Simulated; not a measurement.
# GaHClOF (SMILES [OH][Ga]([F])[Cl]) at SVWN5/def2-SVPD

Aim: the energy change on altering one bond length of GaHClOF at SVWN5/def2-SVPD, from 2 runs. 

Program for the calculation: unnamed code.

93 further runs of the same task are left out: 93 set aside as unsound or not needed. Runs told in other sessions of the task aren't counted.

## (1) Starting point

GaHClOF: 5 atoms, total charge 0, spin state singlet. SMILES: `[OH][Ga]([F])[Cl]`. Geometry: relaxed at PBE0-D4/def2-TZVP. This is one conformer, not always the lowest.

Bond lengths: O1–Ga2 1.761 Å, Ga2–F3 1.733 Å, Ga2–Cl4 2.115 Å, O1–H5 0.961 Å. Angles: O1–Ga2–F3 117.4°, O1–Ga2–Cl4 124.1°, F3–Ga2–Cl4 118.5°, Ga2–O1–H5 113.2°.

## (2) A single-point energy at SVWN5/def2-SVPD

run.yaml

```yaml
crystal:
  periodic: [false, false, false]
  atoms:
    - {symbol: O, position_ang: [-0.411400, -1.212900, 0.567400]}
    - {symbol: Ga, position_ang: [0.024700, 0.194000, -0.397200]}
    - {symbol: F, position_ang: [-0.341800, 0.143700, -2.089800]}
    - {symbol: Cl, position_ang: [0.960300, 1.923100, 0.382300]}
    - {symbol: H, position_ang: [-0.182000, -1.121400, 1.495800]}
basis:
  gaussian:
    orbitals: def2-SVPD
hamiltonian:
  xc: {name: SVWN5}
accuracy: high
output: {orbitals: {seedname: orbitals}}
```

The run is started by

```bash
$ dft run run.yaml --threads 1 --pin off --max-ram 3480MiB --events-out events.jsonl --progress --plain --runs-dir runs
```

Standard output:

```text
Warning: RAYON_NUM_THREADS=1 ignored (pool sized by the plan → 1); use --threads N
Functional definition: SVWN5
  name "SVWN5"
  exchange = slater_x
  correlation = vwn5_c
2245 factors; integrals over basis functions are off by at most 4.4e-9 eV
mean field evaluation 1: about -69506.1978 eV, gradient 8.0e1 eV
mean field evaluation 2: about -69410.2311 eV, gradient 2.1e2 eV
mean field evaluation 4: about -69515.3471 eV, gradient 2.5e1 eV
mean field evaluation 8: about -69516.4610 eV, gradient 2.2e-1 eV
mean field evaluation 16: about -69516.4594 eV, gradient 1.8e-5 eV
mean field -69516.45939983 eV, -2554.6827629952 hartree, gradient 5.9e-8 eV, S^2 0.000000; 0 other end points of the search recorded, 0 dependent functions left out
reference -69516.45940357 eV, -2554.6827631327 hartree; 33, 33 occupied and 86, 86 virtual orbitals, 2245 factors
Total energy: -69516.45940357 eV, -2554.6827631327 hartree
```

It took 6.6 s on 1 thread of Arm Neoverse V2, shared host; peak memory 0.32 GiB.

## (3) The distorted shape at the same level

input.yaml

```yaml
basis:
  gaussian: {orbitals: def2-SVPD}
crystal:
  periodic: [false, false, false]
  atoms:
    - symbol: O
      position_ang: [-0.445812, -1.226626, 0.428133]
    - symbol: Ga
      position_ang: [-0.009712, 0.180274, -0.536467]
    - symbol: F
      position_ang: [-0.376212, 0.129974, -2.229067]
    - symbol: Cl
      position_ang: [0.925888, 1.909374, 0.243033]
    - symbol: H
      position_ang: [-0.182000, -1.121400, 1.495800]
hamiltonian: {xc: {name: SVWN5}}
accuracy: high
output: {orbitals: {seedname: orbitals}}
```

The run is started by

```bash
$ dft run input.yaml --threads 1 --pin off --max-ram 3480MiB --events-out events.jsonl --progress --plain --runs-dir runs
```

Standard output:

```text
Warning: RAYON_NUM_THREADS=1 ignored (pool sized by the plan → 1); use --threads N
[... 4 set-up lines as earlier in the session ...]
2254 factors; integrals over basis functions are off by at most 3.9e-9 eV
mean field evaluation 1: about -69506.0882 eV, gradient 7.9e1 eV
mean field evaluation 2: about -69407.1545 eV, gradient 2.1e2 eV
mean field evaluation 4: about -69515.1738 eV, gradient 2.4e1 eV
mean field evaluation 8: about -69516.1599 eV, gradient 2.6e-1 eV
mean field evaluation 16: about -69516.1590 eV, gradient 3.6e-5 eV
mean field -69516.15899212 eV, -2554.6717232154 hartree, gradient 5.3e-8 eV, S^2 0.000000; 0 other end points of the search recorded, 0 dependent functions left out
reference -69516.15899586 eV, -2554.6717233531 hartree; 33, 33 occupied and 86, 86 virtual orbitals, 2254 factors
Total energy: -69516.15899586 eV, -2554.6717233531 hartree
```

It took 6.6 s on 1 thread of Arm Neoverse V2, shared host; peak memory 0.33 GiB.

## (4) Results

At SVWN5/def2-SVPD:

| quantity | value |
| --- | --- |
| first shape: total energy | -2554.68276 Eh |
| first shape: HOMO energy | -8.44 eV |
| first shape: LUMO energy | -3.14 eV |
| first shape: HOMO–LUMO gap | 5.29 eV |
| distorted shape: total energy | -2554.67172 Eh |
| distorted shape: HOMO energy | -8.32 eV |
| distorted shape: LUMO energy | -3.17 eV |
| distorted shape: HOMO–LUMO gap | 5.14 eV |
| energy change with the O1–H5 bond stretched from 0.961 to 1.105 Å | 0.300 eV |

With the O1–H5 bond stretched from 0.961 to 1.105 Å the energy rises by 0.30 eV (29.0 kJ/mol). The first shape isn't relaxed at this level, so the change isn't measured from a minimum.
